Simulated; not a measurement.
# A two-dimensional sheet of InP of the honeycomb type: buckling against lattice constant, part 2 of 2

Aim: map the energy of a two-dimensional sheet of InP of the honeycomb type (2 atoms in the cell) over two coordinates, and find its wells, ridges and stiffness.

DFT PBE+D3(BJ), scalar-relativistic, plane waves, PAW. Earlier steps stand in the parts before.

## (9) The run at (4.413 Å, 0.857 Å)

input.yaml

```yaml
crystal:
  lattice:
    - [4.413, 0.0, 0.0]
    - [-2.2065, 3.8217701069, 0.0]
    - [0.0, 0.0, 28.0]
  atoms:
    - { symbol: In, position: [0.3333333333, 0.6666666667, 0.5153035714] }
    - { symbol: P, position: [0.6666666667, 0.3333333333, 0.4846964286] }
  periodic: [true, true, false]
basis:
  ecutwfc: 420
kpoints:
  mp_grid: { grid: [9, 9, 1] }
hamiltonian:
  xc: pbe
  pseudopotentials: { kind: paw, paw: { folder: soft_1 } }
  dispersion: d3bj
scf:
  occupations: { method: gaussian, width: 0.02 }
output:
  forces: true
  stress: true
  eigenvalues: true
```

Run with:

```bash
> dft run input.yaml --threads 1 --pin off --max-ram 3072MiB --backend cpu --events-out ev --progress --plain --runs-dir out
```

Log:

```text
Warning: RAYON_NUM_THREADS=1 ignored (pool sized by the plan → 1); use --threads N
Engine: dft, x86_64-unknown-linux-gnu
Pseudopotentials: kind: paw
Pseudopotential: In, paw, valence charge 13, recommended cutoff 420 eV (normal), <dir>
Pseudopotential: P, paw, valence charge 5, recommended cutoff 420 eV (normal), <dir>
Functional definition: PBE
  parameter kappa = 0.804
  parameter beta = 0.06672455060314922
  exchange = pbe_x(kappa = kappa, mu = beta*pi^2/3)
  correlation = pbe_c(beta = beta)
Crystal: 2 atoms, lattice volume = 472.233 Å³
Basis set: ecut = 420 eV, 9327 PW (Γ), exchange–correlation on 60×60×384 points (8 copies of the dense FFT grid, shifted against one another)
Bands: 13, of which v1, the nominal top of the filled ones, is band 9 counted from 1 (8 counted from 0)
Symmetry: 6 space group operations
Space group: P3m1 (ITA 156), of the structure as read, at distance tolerance 7.8e-5 Å
k-points: 12 of 81 (time reversal used)
Non-local potential: In, projectors of the file, l = 0: 2, l = 1: 2, l = 2: 2, l = 3: 1
Non-local potential: P, projectors of the file, l = 0: 2, l = 1: 2, l = 2: 1
PAW form: soft (Blöchl's): semilocal exchange-correlation on the pseudo side does not see the compensation charge
PAW one-centre angular grid: In, 590 points (default); XC on 64 Gauss nodes
PAW one-centre angular grid: P, 110 points (default); XC on 64 Gauss nodes
Initial density: superposition of atomic densities (neutral atoms: chi_scale 0, normalization atom)
Initial wavefunctions: pseudopotential atomic-orbital guess
Functional: x = pbe(κ = 0.804, μ = 0.2195149727645171), c = pbe(β = 0.06672455060314922)
SCF iter   1: F=—  HF=-6353.676426 eV  |F-HF|=—  |Δ(HF+E_count)|=         —  Δρ=1.28e-2  dr2=2.80e0  ethr=3.10e-3  ⟨swp⟩=11.4  Hψ=1460  notcnv=0
preconditioner: auto → none  [insulator: Δε(μ)=1.300 eV  Ē_g=13.010 eV  σ=0.020 eV  W_gap=1.00  n_scr=14 (ndim 8)  ℏωp=7.2 eV  f_vac=0.788  D(μ)=0.00/eV (n_scr^D=0)  ε∞_Penn≈1.3]
SCF iter   2: F=—  HF=-6354.144238 eV  |F-HF|=—  |Δ(HF+E_count)|=   4.68e-1  Δρ=1.51e-2  dr2=7.18e0  ethr=3.10e-3  ⟨swp⟩=5.1  Hψ=542  notcnv=0  recentre
SCF iter   3: F=—  HF=-6353.178979 eV  |F-HF|=—  |Δ(HF+E_count)|=   9.65e-1  Δρ=5.70e-3  dr2=4.70e-1  ethr=3.10e-3  ⟨swp⟩=4.3  Hψ=541  notcnv=0
SCF iter   4: F=—  HF=-6353.096578 eV  |F-HF|=—  |Δ(HF+E_count)|=   8.24e-2  Δρ=1.99e-3  dr2=1.54e-2  ethr=2.61e-3  ⟨swp⟩=3.3  Hψ=405  notcnv=0
SCF iter   5: F=—  HF=-6353.092868 eV  |F-HF|=—  |Δ(HF+E_count)|=   3.71e-3  Δρ=1.91e-4  dr2=6.15e-4  ethr=8.58e-5  ⟨swp⟩=3.9  Hψ=381  notcnv=0
SCF iter   6: F=—  HF=-6353.092935 eV  |F-HF|=—  |Δ(HF+E_count)|=   6.76e-5  Δρ=9.11e-5  dr2=3.95e-5  ethr=3.42e-6  ⟨swp⟩=3.2  Hψ=321  notcnv=0
SCF iter   7: F=—  HF=-6353.092995 eV  |F-HF|=—  |Δ(HF+E_count)|=   5.93e-5  Δρ=7.50e-5  dr2=4.78e-5  ethr=2.19e-7  ⟨swp⟩=2.6  Hψ=288  notcnv=0
SCF iter   8: F=—  HF=-6353.092978 eV  |F-HF|=—  |Δ(HF+E_count)|=   1.70e-5  Δρ=8.57e-6  dr2=4.19e-7  ethr=2.19e-7  ⟨swp⟩=2.8  Hψ=275  notcnv=0
SCF iter   9: F=-6353.092977 eV  HF=-6353.092977 eV  |F-HF|=5.13e-9  |Δ(HF+E_count)|=   2.15e-7  Δρ=1.27e-6  dr2=1.30e-8  ethr=5.56e-10  ⟨swp⟩=11.8  Hψ=1087  notcnv=0
SCF 1 converged in 9 iterations: F = -6353.092977 eV  dr2 = 1.30e-8
SCF converged after 9 iterations
Free energy (F): -6353.092977 eV
Harris-Foulkes:  -6353.092977 eV  (|F-HF|=5.13e-9)
Internal energy: -6353.092977 eV  (E = F + TS)
E sigma→0 (E₀):  -6353.092977 eV
Fermi energy:    -4.510387 eV
--- Per-component energies (eV) ---
  E_band       = -256.357053
  E_kinetic    = 279.418705
  E_local      = -12229.888178  (includes V_loc(G=0)·N_el)
  E_nonlocal   = 359.327031
  E_hartree    = 5881.675868
  E_xc         = -212.166086
  E_vxc        = -145.309826  (∫ρ·V_xc dr)
  E_paw        = -4766.466834  (= ΣΔE_a)
  E_vpaw       = -283.252150  (= ΣTr[D̂ρ^β])
  E_aug_tail   = 0.000151  (compensation charges beyond the density's cutoff)
  E_ewald      = 4335.235477
  E_disp       = -0.229111  (pairwise vdW)
  E_smearing   = -0.000000  (= −TS)
  E_closure    = 0.000000  (closes the sum)
  Σ components = -6353.092977   (vs F -6353.092977, Δ=0.00e0)
--- Forces (eV/Å), atoms counted from 1 ---
  atom   1  In    -0.00000000    -0.00000000    -1.12480007
  atom   2  P      0.00000000     0.00000000     1.12477831
  max |Σ_I F_I| component: 2.18e-5 eV/Å
--- 2D stress c σ (N/m, compression-positive) ---
       -3.132933       0.000000       0.000000
        0.000000      -3.132933       0.000000
        0.000000       0.000000       0.000000
  P = ½ c Tr σ = -3.1329 N/m
--- Band table (eV; the first three rows and the last of 12) ---
  k-point 0: bands = ["-18.8889", "-18.8133", "-18.8133", "-18.7111", "-18.7111", "-14.4171", "-7.4373", "-5.0116", "-5.0116", "-4.0094", "-2.2430 (-2.2430°)", "-0.5925", "-0.1645"]
  k-point 1: bands = ["-18.8859", "-18.8173", "-18.8134", "-18.7133", "-18.7069", "-14.3329", "-7.5443", "-5.6110", "-5.1515", "-3.4795", "-2.0480 (-2.0480°)", "-0.5293", "-0.3673"]
  k-point 2: bands = ["-18.8791", "-18.8268", "-18.8137", "-18.7185", "-18.6959", "-14.0973", "-8.0605", "-5.9998", "-5.4607", "-3.1838", "-1.8261 (-1.8260°)", "-0.4875", "0.0008"]
  k-point 11: bands = ["-18.8606", "-18.8449", "-18.8199", "-18.7198", "-18.6823", "-13.3198", "-9.5119", "-7.0672", "-5.1657", "-3.5955", "-0.3767", "0.3292", "0.6801"]
  ° read free of the cell's end (the report's vacuum.weakly_bound_levels)
```

Wall time 6.6 s (1 thread of AMD EPYC 7R43 (Zen 3), shared host); peak memory 0.53 GiB.

Read from this run: gap on the mesh 1.00 eV; ionisation potential 4.28 eV (top face), 5.74 eV (bottom face); electron affinity 3.28 eV (top face), 4.74 eV (bottom face).

## (10) Grid point (4.008 Å, 0.143 Å)

input.yaml

```yaml
crystal:
  lattice:
    - [4.008, 0.0, 0.0]
    - [-2.004, 3.4710298184, 0.0]
    - [0.0, 0.0, 28.0]
  atoms:
    - { symbol: In, position: [0.3333333333, 0.6666666667, 0.5025535714] }
    - { symbol: P, position: [0.6666666667, 0.3333333333, 0.4974464286] }
  periodic: [true, true, false]
basis:
  ecutwfc: 420
kpoints:
  mp_grid: { grid: [9, 9, 1] }
hamiltonian:
  xc: pbe
  pseudopotentials: { kind: paw, paw: { folder: soft_1 } }
  dispersion: d3bj
scf:
  occupations: { method: gaussian, width: 0.02 }
output:
  forces: true
  stress: true
  eigenvalues: true
```

Run with:

```bash
> dft run input.yaml --threads 1 --pin off --max-ram 3072MiB --backend cpu --events-out ev --progress --plain --runs-dir out
```

Log, shortened:

```text
[...]
SCF converged after 9 iterations
Free energy (F): -6353.118405 eV
[...]
E sigma→0 (E₀):  -6353.118405 eV
Fermi energy:    -4.223478 eV
[...]
--- Forces (eV/Å), atoms counted from 1 ---
  atom   1  In     0.00000000    -0.00000000     0.26787570
  atom   2  P      0.00000000     0.00000000    -0.26786970
[...]
--- 2D stress c σ (N/m, compression-positive) ---
        6.660196       0.000000       0.000000
        0.000000       6.660196       0.000000
        0.000000       0.000000       0.000000
  P = ½ c Tr σ = 6.6602 N/m
--- Band table (eV; the first three rows and the last of 12) ---
  k-point 0: bands = ["-19.5868", "-19.4330", "-19.4330", "-19.1405", "-19.1405", "-15.8054", "-7.2324", "-5.3028", "-5.3028", "-3.3653", "-0.9808 (-0.9809°)", "-0.3217", "-0.0022"]
[...]
  ° read free of the cell's end (the report's vacuum.weakly_bound_levels)
```

Wall time 5.6 s (1 thread of AMD EPYC 7R43 (Zen 3), shared host); peak memory 0.5 GiB.

This gives gap on the mesh 1.72 eV; ionisation potential 4.91 eV (top face), 5.25 eV (bottom face); electron affinity 3.19 eV (top face), 3.54 eV (bottom face).

## (11) Energy over the grid

64 points were computed. Energies in meV/atom, from the lowest computed point:

| buckling: height of In1 above P2 (Å) ↓, lattice constant a of the sheet (both vectors scaled alike) (Å) → | 3.940 | 4.008 | 4.075 | 4.143 | 4.210 | 4.278 | 4.345 | 4.413 |
| --- | --- | --- | --- | --- | --- | --- | --- | --- |
| 1.000 | 174 | 145 | 136 | 142 | 161 | 192 | 232 | 280 |
| 0.857 | 131 | 87 | 65 | 61 | 74 | 100 | 136 | 183 |
| 0.714 | 131 | 68 | 33 | 18 | 22 | 42 | 75 | 119 |
| 0.571 | 160 | 80 | 30 | 5 | 1 | 14 | 43 | 84 |
| 0.429 | 206 | 110 | 47 | 12 | 0 | 8 | 33 | 71 |
| 0.286 | 253 | 144 | 71 | 28 | 10 | 14 | 36 | 71 |
| 0.143 | 288 | 170 | 91 | 42 | 21 | 22 | 42 | 75 |
| 0.000 | 301 | 180 | 99 | 48 | 25 | 26 | 44 | 77 |

The band gap on the k-mesh (eV) at each point:

```
buckling: height of In1 above P2 (Å) ↓, lattice constant a of the sheet (both vectors scaled alike) (Å) →  3.940  4.008  4.075  4.143  4.210  4.278  4.345  4.413
                                                                                                    1.000   0.60   0.70   0.78   0.85   0.91   0.96   0.99   0.98
                                                                                                    0.857   1.05   1.15   1.23   1.29   1.29   1.20   1.10   1.00
                                                                                                    0.714   1.49   1.58   1.58   1.47   1.34   1.20   1.05   0.86
                                                                                                    0.571   1.89   1.81   1.66   1.49   1.23   0.97   0.74   0.52
                                                                                                    0.429   2.06   1.88   1.60   1.28   0.98   0.70   0.44   0.20
                                                                                                    0.286   2.13   1.80   1.45   1.11   0.78   0.47   0.18   0.00
                                                                                                    0.143   2.09   1.72   1.35   0.99   0.65   0.31   0.00   0.00
                                                                                                    0.000   2.07   1.69   1.32   0.95   0.60   0.26   0.00   0.00
```

## (12) Results

The summary covers parts 1 to 2.

| quantity | value |
| --- | --- |
| lowest point | (4.210 Å, 0.429 Å) |
| highest computed point | (3.940 Å, 0.000 Å), 301 meV/atom above the lowest |
| lowest point against the relaxed sheet | +0.004 eV |
| band gap on the k-mesh (eV) | 0.00 at (4.345 Å, 0.000 Å) to 2.13 at (3.940 Å, 0.286 Å); 0.98 at the lowest point |
| time for all points | 7.2 min on 1 thread, shared host |

The lowest computed point is at (4.210 Å, 0.429 Å). The grid shows no other well, apart from its symmetry copies. The highest computed point, (3.940 Å, 0.000 Å), lies 301 meV/atom above the lowest. Round the minimum the valley is somewhat tilted: raising the first coordinate shifts the best value of the second coordinate downwards (coupling k₁₂/√(k₁₁k₂₂) about 0.4). The gap on the mesh closes on part of the grid.

These are semilocal Kohn-Sham gaps, which aren't the measured quantity. Such gaps usually fall short of the measured ones.
